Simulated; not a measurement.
# BiP: which structure is lowest, part 2 of 3

Which of 2 starting structures gives the lowest energy for BiP? Each is relaxed alike.

DFT PBE, scalar-relativistic, plane waves, PAW. Earlier steps stand in the parts before.

## 6. Rough relaxation on the coarse mesh (candidate B)

File input.yaml:

```yaml
crystal:
  lattice:
    - [2.0794582004, -5.4866785626, 0.0]
    - [2.0794582004, 5.4866785626, 0.0]
    - [0.0, 0.0, 4.1308156143]
  atoms:
    - { symbol: Bi, position: [0.854, 0.146, 0.75] }
    - { symbol: Bi, position: [0.146, 0.854, 0.25] }
    - { symbol: P, position: [0.55, 0.45, 0.75] }
    - { symbol: P, position: [0.45, 0.55, 0.25] }
basis:
  ecutwfc: 420
kpoints:
  mp_grid: { grid: [4, 4, 4] }
hamiltonian:
  xc: pbe
scf:
  occupations: { method: gaussian, width: 0.1 }
  lower_state_search: "off"
output:
  forces: true
  stress: true
  eigenvalues: true
relax:
  adjacent_minimum: "off"
  f_tol: 0.04
  max_steps: 70
  cell: { stress_tol: 0.4 }
```

On the command line:

```console
$ dft run input.yaml --threads 1 --pin off --max-ram 2560MiB --backend cpu --events-out ev --progress --plain --runs-dir out
```

The program printed:

```text
Warning: RAYON_NUM_THREADS=1 ignored (pool sized by the plan → 1); use --threads N
Engine: dft, x86_64-unknown-linux-gnu
Pseudopotentials: kind: paw
Pseudopotential: Bi, paw, valence charge 15, recommended cutoff 420 eV (normal), Bi.paw
Pseudopotential: P, paw, valence charge 5, recommended cutoff 420 eV (normal), P.paw
Functional definition: PBE
  parameter kappa = 0.804
  parameter beta = 0.06672455060314922
  exchange = pbe_x(kappa = kappa, mu = beta*pi^2/3)
  correlation = pbe_c(beta = beta)
Crystal: 4 atoms, lattice volume = 94.260 Å³
Basis set: ecut = 420 eV, 1821 PW (Γ), exchange–correlation on 80×80×60 points (8 copies of the dense FFT grid, shifted against one another)
Bands: 24, of which v1, the nominal top of the filled ones, is band 20 counted from 1 (19 counted from 0)
Symmetry: 8 space group operations
Space group: Cmcm (ITA 63), of the structure as read, at distance tolerance 4.6e-5 Å
k-points: 21 of 64
Non-local potential: Bi, projectors of the file, l = 0: 2, l = 1: 2, l = 2: 2, l = 3: 2
Non-local potential: P, projectors of the file, l = 0: 2, l = 1: 2, l = 2: 2
PAW form: soft (Blöchl's): semilocal exchange-correlation on the pseudo side does not see the compensation charge
PAW one-centre angular grid: Bi, 590 points (default); XC on 64 Gauss nodes
PAW one-centre angular grid: P, 110 points (default); XC on 64 Gauss nodes
Initial density: superposition of atomic densities (neutral atoms: chi_scale 0, normalization atom), corrected by the library's trained network
Initial wavefunctions: pseudopotential atomic-orbital guess
Functional: x = pbe(κ = 0.804, μ = 0.2195149727645171), c = pbe(β = 0.06672455060314922)
SCF iter   1: F=—  HF=-26302.362619 eV  |F-HF|=—  |Δ(HF+E_count)|=         —  Δρ=4.54e-3  dr2=5.48e-2  ethr=1.77e-3  ⟨swp⟩=7.9  Hψ=2594  notcnv=0
preconditioner: auto → Kerker (q_TF=auto, 2.365 Å⁻¹)  [metal: Δε(μ)=0.024 eV  Ē_g=16.167 eV  σ=0.100 eV  W_gap=0.13  n_scr=26 (ndim 8)  ℏωp=24.2 eV  f_vac=0.000  D(μ)=4.37/eV (n_scr^D=38)]
SCF iter   2: F=—  HF=-26302.351429 eV  |F-HF|=—  |Δ(HF+E_count)|=   1.12e-2  Δρ=2.12e-3  dr2=1.08e-2  ethr=1.37e-4  ⟨swp⟩=1.8  Hψ=717  notcnv=0
SCF iter   3: F=—  HF=-26302.349422 eV  |F-HF|=—  |Δ(HF+E_count)|=   2.01e-3  Δρ=4.87e-4  dr2=2.90e-4  ethr=2.71e-5  ⟨swp⟩=2.0  Hψ=634  notcnv=0
SCF iter   4: F=—  HF=-26302.349398 eV  |F-HF|=—  |Δ(HF+E_count)|=   2.38e-5  Δρ=1.54e-4  dr2=5.31e-5  ethr=7.26e-7  ⟨swp⟩=2.3  Hψ=693  notcnv=0
SCF iter   5: F=—  HF=-26302.349428 eV  |F-HF|=—  |Δ(HF+E_count)|=   3.07e-5  Δρ=4.78e-5  dr2=3.46e-6  ethr=1.33e-7  ⟨swp⟩=2.4  Hψ=780  notcnv=0
SCF iter   6: F=—  HF=-26302.349429 eV  |F-HF|=—  |Δ(HF+E_count)|=   1.13e-7  Δρ=1.43e-5  dr2=2.70e-7  ethr=8.64e-9  ⟨swp⟩=2.4  Hψ=856  notcnv=0
SCF iter   7: F=-26302.349429 eV  HF=-26302.349429 eV  |F-HF|=5.49e-10  |Δ(HF+E_count)|=   4.16e-8  Δρ=2.73e-6  dr2=8.81e-9  ethr=2.50e-10  ⟨swp⟩=7.4  Hψ=2537  notcnv=0
SCF 1 converged in 7 iterations: F = -26302.349429 eV  dr2 = 8.81e-9
relax step   1: F+E_penalty+E_count = -26302.34942864 eV  Δ(F+E_penalty+E_count) = +0.000e0 eV  max|allowed force component| = 5.725e-1 eV/Å  Δτ_max = 0.0000 Å  P = +2.734 GPa  Ω = 94.260 Å³  (7 SCF iters, dr2 threshold 1.00e-7 eV, accepted)
Crystal: 4 atoms, lattice volume = 95.968 Å³
Basis set: ecut = 420 eV, 1883 PW (Γ), exchange–correlation on 80×80×60 points (8 copies of the dense FFT grid, shifted against one another)
Initial density: handed on by an earlier stage of this run
Initial wavefunctions: those handed on with the density
iter 1 solved again at ethr=9.54e-5 eV; its pass at ethr=3.10e-3 eV (dr2=3.81e-2 eV) is discarded
SCF iter   1: F=—  HF=-26302.727753 eV  |F-HF|=—  |Δ(HF+E_count)|=         —  Δρ=4.60e-3  dr2=3.78e-2  ethr=9.54e-5  ⟨swp⟩=2.0  Hψ=3628  notcnv=0
preconditioner: auto → Kerker (q_TF=auto, 2.358 Å⁻¹)  [metal: Δε(μ)=0.063 eV  Ē_g=16.153 eV  σ=0.100 eV  W_gap=0.34  n_scr=26 (ndim 8)  ℏωp=24.0 eV  f_vac=0.000  D(μ)=4.83/eV (n_scr^D=40)]
SCF iter   2: F=—  HF=-26302.723202 eV  |F-HF|=—  |Δ(HF+E_count)|=   4.55e-3  Δρ=2.47e-3  dr2=8.20e-3  ethr=9.44e-5  ⟨swp⟩=1.1  Hψ=508  notcnv=0
SCF iter   3: F=—  HF=-26302.722347 eV  |F-HF|=—  |Δ(HF+E_count)|=   8.55e-4  Δρ=6.75e-4  dr2=5.37e-4  ethr=2.05e-5  ⟨swp⟩=1.7  Hψ=542  notcnv=0
SCF iter   4: F=—  HF=-26302.722361 eV  |F-HF|=—  |Δ(HF+E_count)|=   1.41e-5  Δρ=1.43e-4  dr2=2.38e-5  ethr=1.34e-6  ⟨swp⟩=2.1  Hψ=653  notcnv=0
SCF iter   5: F=—  HF=-26302.722419 eV  |F-HF|=—  |Δ(HF+E_count)|=   5.78e-5  Δρ=3.74e-5  dr2=2.64e-6  ethr=5.95e-8  ⟨swp⟩=3.0  Hψ=1018  notcnv=0
SCF iter   6: F=-26302.722419 eV  HF=-26302.722419 eV  |F-HF|=3.52e-8  |Δ(HF+E_count)|=   6.78e-8  Δρ=9.86e-6  dr2=1.69e-7  ethr=1.00e-9  ⟨swp⟩=7.5  Hψ=2578  notcnv=0
SCF 2 converged in 6 iterations: F = -26302.722419 eV  dr2 = 1.69e-7
relax step   2: F+E_penalty+E_count = -26302.72241877 eV  Δ(F+E_penalty+E_count) = -3.730e-1 eV  max|allowed force component| = 5.587e-1 eV/Å  Δτ_max = 0.1488 Å  P = +0.229 GPa  Ω = 95.968 Å³  energy of the carried Pulay correction = -3.708e-4 eV  (6 SCF iters, dr2 threshold 4.00e-7 eV, accepted)
Crystal: 4 atoms, lattice volume = 96.315 Å³
Basis set: ecut = 420 eV, 1887 PW (Γ), exchange–correlation on 80×80×60 points (8 copies of the dense FFT grid, shifted against one another)
iter 1 solved again at ethr=5.43e-5 eV; its pass at ethr=3.10e-3 eV (dr2=2.17e-2 eV) is discarded
SCF iter   1: F=—  HF=-26302.974117 eV  |F-HF|=—  |Δ(HF+E_count)|=         —  Δρ=4.94e-3  dr2=2.19e-2  ethr=5.43e-5  ⟨swp⟩=2.3  Hψ=3764  notcnv=0
preconditioner: auto → Kerker (q_TF=auto, 2.357 Å⁻¹)  [metal: Δε(μ)=0.025 eV  Ē_g=16.171 eV  σ=0.100 eV  W_gap=0.14  n_scr=22 (ndim 8)  ℏωp=23.9 eV  f_vac=0.000  D(μ)=3.22/eV (n_scr^D=26)]
SCF iter   2: F=—  HF=-26302.971062 eV  |F-HF|=—  |Δ(HF+E_count)|=   3.06e-3  Δρ=2.94e-3  dr2=7.41e-3  ethr=5.43e-5  ⟨swp⟩=1.1  Hψ=507  notcnv=0
SCF iter   3: F=—  HF=-26302.969621 eV  |F-HF|=—  |Δ(HF+E_count)|=   1.44e-3  Δρ=3.18e-4  dr2=1.11e-4  ethr=1.85e-5  ⟨swp⟩=2.1  Hψ=698  notcnv=0
SCF iter   4: F=—  HF=-26302.969617 eV  |F-HF|=—  |Δ(HF+E_count)|=   4.08e-6  Δρ=9.21e-5  dr2=9.12e-6  ethr=2.78e-7  ⟨swp⟩=2.3  Hψ=740  notcnv=0
SCF iter   5: F=—  HF=-26302.969619 eV  |F-HF|=—  |Δ(HF+E_count)|=   1.59e-6  Δρ=1.91e-5  dr2=4.41e-7  ethr=2.28e-8  ⟨swp⟩=2.5  Hψ=836  notcnv=0
SCF iter   6: F=-26302.969619 eV  HF=-26302.969619 eV  |F-HF|=1.60e-9  |Δ(HF+E_count)|=   6.58e-8  Δρ=5.49e-6  dr2=3.07e-8  ethr=1.00e-9  ⟨swp⟩=7.1  Hψ=2479  notcnv=0
SCF 3 converged in 6 iterations: F = -26302.969619 eV  dr2 = 3.07e-8
relax step   3: F+E_penalty+E_count = -26302.96961863 eV  Δ(F+E_penalty+E_count) = -2.472e-1 eV  max|allowed force component| = 2.742e-1 eV/Å  Δτ_max = 0.1030 Å  P = +0.149 GPa  Ω = 96.315 Å³  energy of the carried Pulay correction = -4.454e-4 eV  (6 SCF iters, dr2 threshold 4.00e-7 eV, accepted)
[... from here on, the SCF cycles and remarks between the steps are left out ...]
relax step   4: F+E_penalty+E_count = -26303.02426108 eV  Δ(F+E_penalty+E_count) = -5.464e-2 eV  max|allowed force component| = 1.074e-1 eV/Å  Δτ_max = 0.1325 Å  P = +0.135 GPa  Ω = 95.640 Å³  energy of the carried Pulay correction = -3.003e-4 eV  (6 SCF iters, dr2 threshold 4.00e-7 eV, accepted)
relax step   5: F+E_penalty+E_count = -26303.04339095 eV  Δ(F+E_penalty+E_count) = -1.913e-2 eV  max|allowed force component| = 1.090e-1 eV/Å  Δτ_max = 0.0480 Å  P = -0.239 GPa  Ω = 96.943 Å³  energy of the carried Pulay correction = -5.795e-4 eV  (5 SCF iters, dr2 threshold 4.00e-7 eV, accepted)
relax step   6: F+E_penalty+E_count = -26303.07358448 eV  Δ(F+E_penalty+E_count) = -3.019e-2 eV  max|allowed force component| = 7.788e-2 eV/Å  Δτ_max = 0.0979 Å  P = -0.105 GPa  Ω = 98.957 Å³  energy of the carried Pulay correction = -1.004e-3 eV  (6 SCF iters, dr2 threshold 4.00e-7 eV, accepted)
relax step   7: F+E_penalty+E_count = -26303.12584862 eV  Δ(F+E_penalty+E_count) = -5.226e-2 eV  max|allowed force component| = 2.092e-1 eV/Å  Δτ_max = 0.0816 Å  P = +0.879 GPa  Ω = 100.390 Å³  energy of the carried Pulay correction = -1.301e-3 eV  (6 SCF iters, dr2 threshold 4.00e-7 eV, accepted)
relax step   8: F+E_penalty+E_count = -26303.21003260 eV  Δ(F+E_penalty+E_count) = -8.418e-2 eV  max|allowed force component| = 3.608e-1 eV/Å  Δτ_max = 0.1302 Å  P = +1.723 GPa  Ω = 102.339 Å³  energy of the carried Pulay correction = -1.697e-3 eV  (5 SCF iters, dr2 threshold 4.00e-7 eV, accepted)
relax step   9: F+E_penalty+E_count = -26303.28904297 eV  Δ(F+E_penalty+E_count) = -7.901e-2 eV  max|allowed force component| = 6.030e-2 eV/Å  Δτ_max = 0.1253 Å  P = +0.897 GPa  Ω = 108.255 Å³  energy of the carried Pulay correction = -2.855e-3 eV  (6 SCF iters, dr2 threshold 4.00e-7 eV, accepted)
relax step  10: F+E_penalty+E_count = -26303.37633722 eV  Δ(F+E_penalty+E_count) = -8.729e-2 eV  max|allowed force component| = 2.601e-1 eV/Å  Δτ_max = 0.0897 Å  P = +1.253 GPa  Ω = 111.493 Å³  energy of the carried Pulay correction = -3.460e-3 eV  (6 SCF iters, dr2 threshold 4.00e-7 eV, accepted)
relax step  11: F+E_penalty+E_count = -26303.39557341 eV  Δ(F+E_penalty+E_count) = -1.924e-2 eV  max|allowed force component| = 1.754e-1 eV/Å  Δτ_max = 0.0514 Å  P = -0.734 GPa  Ω = 117.997 Å³  energy of the carried Pulay correction = -4.621e-3 eV  (5 SCF iters, dr2 threshold 4.00e-7 eV, accepted)
relax step  12: F+E_penalty+E_count = -26303.40042570 eV  Δ(F+E_penalty+E_count) = -4.852e-3 eV  max|allowed force component| = 4.943e-2 eV/Å  Δτ_max = 0.0357 Å  P = +0.275 GPa  Ω = 117.130 Å³  energy of the carried Pulay correction = -4.470e-3 eV  (5 SCF iters, dr2 threshold 4.00e-7 eV, accepted)
relax step  13: F+E_penalty+E_count = -26303.40184273 eV  Δ(F+E_penalty+E_count) = -1.417e-3 eV  max|allowed force component| = 1.203e-2 eV/Å  Δτ_max = 0.0076 Å  P = +0.027 GPa  Ω = 117.099 Å³  energy of the carried Pulay correction = -4.465e-3 eV  (4 SCF iters, dr2 threshold 4.00e-7 eV, accepted)
relax step  14: F+E_penalty+E_count = -26303.41946239 eV  Δ(F+E_penalty+E_count) = -1.762e-2 eV  max|allowed force component| = 1.229e-2 eV/Å  Δτ_max = 0.0000 Å  P = +0.280 GPa  Ω = 117.099 Å³  stress off target by 6.09e-1 GPa  SCF on the basis re-selected at this cell (its energy is not comparable with the rows above)  (6 SCF iters)
relax step  15: F+E_penalty+E_count = -26303.42167917 eV  Δ(F+E_penalty+E_count) = -2.217e-3 eV  max|allowed force component| = 1.149e-2 eV/Å  Δτ_max = 0.0058 Å  P = +0.108 GPa  Ω = 118.213 Å³  energy of the carried Pulay correction = -1.876e-4 eV  (4 SCF iters, dr2 threshold 4.00e-7 eV, accepted)
iter 1 solved again at ethr=2.30e-7 eV; its pass at ethr=3.10e-3 eV (dr2=9.19e-5 eV) is discarded
SCF iter   1: F=—  HF=-26303.421715 eV  |F-HF|=—  |Δ(HF+E_count)|=         —  Δρ=6.76e-5  dr2=2.47e-7  ethr=2.30e-7  ⟨swp⟩=4.5  Hψ=4384  notcnv=0
SCF iter   2: F=—  HF=-26303.421869 eV  |F-HF|=—  |Δ(HF+E_count)|=   1.54e-4  Δρ=5.11e-6  dr2=5.63e-8  ethr=6.16e-10  ⟨swp⟩=3.0  Hψ=1035  notcnv=0
SCF iter   3: F=—  HF=-26303.421869 eV  |F-HF|=—  |Δ(HF+E_count)|=   3.35e-8  Δρ=2.81e-6  dr2=1.66e-8  ethr=1.41e-10  ⟨swp⟩=2.2  Hψ=937  notcnv=0
SCF iter   4: F=-26303.421869 eV  HF=-26303.421869 eV  |F-HF|=2.79e-8  |Δ(HF+E_count)|=   9.10e-9  Δρ=1.41e-6  dr2=1.93e-9  ethr=6.40e-12  ⟨swp⟩=5.8  Hψ=2777  notcnv=0
SCF 16 converged in 4 iterations: F = -26303.421869 eV  dr2 = 1.93e-9
relax step  16: F+E_penalty+E_count = -26303.42186899 eV  Δ(F+E_penalty+E_count) = -1.898e-4 eV  max|allowed force component| = 1.151e-2 eV/Å  Δτ_max = 0.0000 Å  P = +0.107 GPa  Ω = 118.213 Å³  stress off target by 2.01e-1 GPa  SCF on the basis re-selected at this cell (its energy is not comparable with the rows above)  (4 SCF iters)
basis re-selected at this cell: Δ(F+E_penalty+E_count) = -1.898e-4 eV, ΔP = -0.002 GPa vs the last step (what re-selecting the basis moved, of the pressure what is left beyond the Pulay correction that the steps carried, after the strain that the cell walked since its last selection, with what the two solves' SCF thresholds leave and, on support functions, any second-order correction that the steps lacked; it is no measure of the basis error at this ecutwfc). This SCF's stress stands 2.01e-1 GPa from its target on what of the cell is left free (relax.cell.stress_tol is 4.00e-1 GPa) and its largest allowed force component is 1.15e-2 eV/Å (relax.f_tol is 4.00e-2 eV/Å): within both
SCF converged after 4 iterations
Free energy (F): -26303.421869 eV
Harris-Foulkes:  -26303.421869 eV  (|F-HF|=2.79e-8)
Internal energy: -26303.415150 eV  (E = F + TS)
E sigma→0 (E₀):  -26303.418510 eV
Entropy (-TS):   -0.006719 eV (-1.680 meV/atom)
Fermi energy:    7.489635 eV
--- Per-component energies (eV) ---
  E_band       = -262.421006
  E_kinetic    = 741.003236
  E_local      = -3723.185503  (includes V_loc(G=0)·N_el)
  E_nonlocal   = 1187.696328
  E_hartree    = 1263.131247
  E_xc         = -423.162280
  E_vxc        = -406.840896  (∫ρ·V_xc dr)
  E_paw        = -22465.047829  (= ΣΔE_a)
  E_vpaw       = -587.355915  (= ΣTr[D̂ρ^β])
  E_aug_tail   = -0.000864  (compensation charges beyond the density's cutoff)
  E_ewald      = -2883.849487
  E_smearing   = -0.006719  (= −TS)
  E_closure    = 0.000000  (closes the sum)
  Σ components = -26303.421869   (vs F -26303.421869, Δ=0.00e0)
--- Forces (eV/Å), atoms counted from 1 ---
  atom   1  Bi    -0.00000000     0.01150817    -0.00000000
  atom   2  Bi     0.00000000    -0.01150817     0.00000000
  atom   3  P     -0.00000000    -0.00898978    -0.00000000
  atom   4  P      0.00000000     0.00898978     0.00000000
  max |Σ_I F_I| component: 0.00e0 eV/Å
--- Stress (GPa, compression-positive) ---
        0.189576      -0.000000       0.000000
       -0.000000      -0.070036      -0.000000
        0.000000      -0.000000       0.200799
  P = ⅓ Tr σ = 0.1068 GPa (1.068 kbar)
--- Band table (eV; the first three rows and the last of 21) ---
  k-point 0: bands = ["-15.3516", "-15.2311", "-15.2250", "-15.1712", "-15.1537", "-15.0906", "-15.0854", "-15.0852", "-15.0521", "-14.9459", "-5.8323", "-3.2591", "-1.5768", "1.6241", "2.0384", "3.5989", "4.8946", "4.9600", "6.0891", "6.5010", "9.7776", "10.3324", "10.4043", "10.8365"]
  k-point 1: bands = ["-15.2979", "-15.2108", "-15.1969", "-15.1575", "-15.1428", "-15.1129", "-15.1051", "-15.0878", "-15.0729", "-15.0067", "-5.4150", "-2.8642", "-2.5412", "-0.0789", "2.6784", "5.3580", "5.4751", "5.4867", "5.7533", "6.5176", "8.4037", "9.2260", "9.6630", "10.3580"]
  k-point 2: bands = ["-15.1699", "-15.1699", "-15.1669", "-15.1669", "-15.1261", "-15.1261", "-15.1177", "-15.1177", "-15.1147", "-15.1147", "-4.2168", "-4.2168", "-1.7349", "-1.7349", "3.8288", "3.8288", "6.4617", "6.4617", "7.1539", "7.1539", "7.2768", "7.2768", "10.0869", "10.0869"]
  k-point 20: bands = ["-15.1698", "-15.1698", "-15.1670", "-15.1670", "-15.1259", "-15.1259", "-15.1175", "-15.1175", "-15.1143", "-15.1143", "-3.7913", "-3.7913", "-2.6129", "-2.6129", "5.4194", "5.4194", "5.7700", "5.7700", "7.2876", "7.2876", "8.5753", "8.5753", "8.8658", "8.8658"]
--- Relaxed structure (14 steps of the walk, 14 accepted, 2 SCFs on fresh bases) ---
  F+E_penalty+E_count = -26303.42186899 eV   max|allowed force component| = 1.151e-2 eV/Å   (the final SCF, on the basis selected at the relaxed cell)
  cell:  # Å, volume = 118.2130 Å³
    - [2.3831056055624726, -5.550883141879973, 5.207304843490709e-33]
    - [2.3831056055624726, 5.550883141879973, -2.9193074654442177e-33]
    - [2.2725379362984727e-33, -3.0591856834787134e-33, 4.4681703288434]
  atoms:
    - { symbol: Bi, position: [0.7590477350993976, 0.24095226490060234, 0.75] }
    - { symbol: Bi, position: [0.24095226490060234, 0.7590477350993976, 0.25] }
    - { symbol: P, position: [0.5187422145404778, 0.4812577854595224, 0.75] }
    - { symbol: P, position: [0.4812577854595224, 0.5187422145404778, 0.25] }
```

Wall time 28 s (1 thread of Intel Xeon 6975P-C (Granite Rapids), shared host); peak memory 0.43 GiB.

Step by step:

```
step  E - E(step 1) (eV/cell)  largest force component (eV/Å)  pressure (GPa)  volume (Å³)
   1                   0.0000                          0.5725            2.73        94.26
   2                  -0.3730                          0.5587            0.23        95.97
   3                  -0.6202                          0.2742            0.15        96.32
   4                  -0.6748                          0.1074            0.13        95.64
   5                  -0.6940                          0.1090           -0.24        96.94
   6                  -0.7242                          0.0779           -0.10        98.96
   7                  -0.7764                          0.2092            0.88       100.39
   8                  -0.8606                          0.3608            1.72       102.34
   9                  -0.9396                          0.0603            0.90       108.26
  10                  -1.0269                          0.2601            1.25       111.49
  11                  -1.0461                          0.1754           -0.73       118.00
  12                  -1.0510                          0.0494            0.28       117.13
  13                  -1.0524                          0.0120            0.03       117.10
  14                  -1.0700                          0.0123            0.28       117.10
  15                  -1.0722                          0.0115            0.11       118.21
  16                  -1.0724                          0.0115            0.11       118.21
```

Step 1 is the start. Steps 14, 16 each repeat the geometry before them on a plane-wave basis chosen anew, so the energy can jump there without any move.

Lengths and angles in the start's conventional setting:

|  | before | after | change |
| --- | --- | --- | --- |
| a (Å) | 4.159 | 4.766 | +14.6 % |
| b (Å) | 10.973 | 11.102 | +1.2 % |
| c (Å) | 4.131 | 4.468 | +8.2 % |
| volume (Å³/atom) | 23.56 | 29.55 | +25.4 % |
| shortest distance (Å) | 2.339 | 2.273 | -2.8 % |
| space group (0.01 Å) | Cmcm | Cmcm | same |

The run keeps the 8 symmetry operations of the start, so it could not have lowered the symmetry.

(Continued in part 3 of 3.)
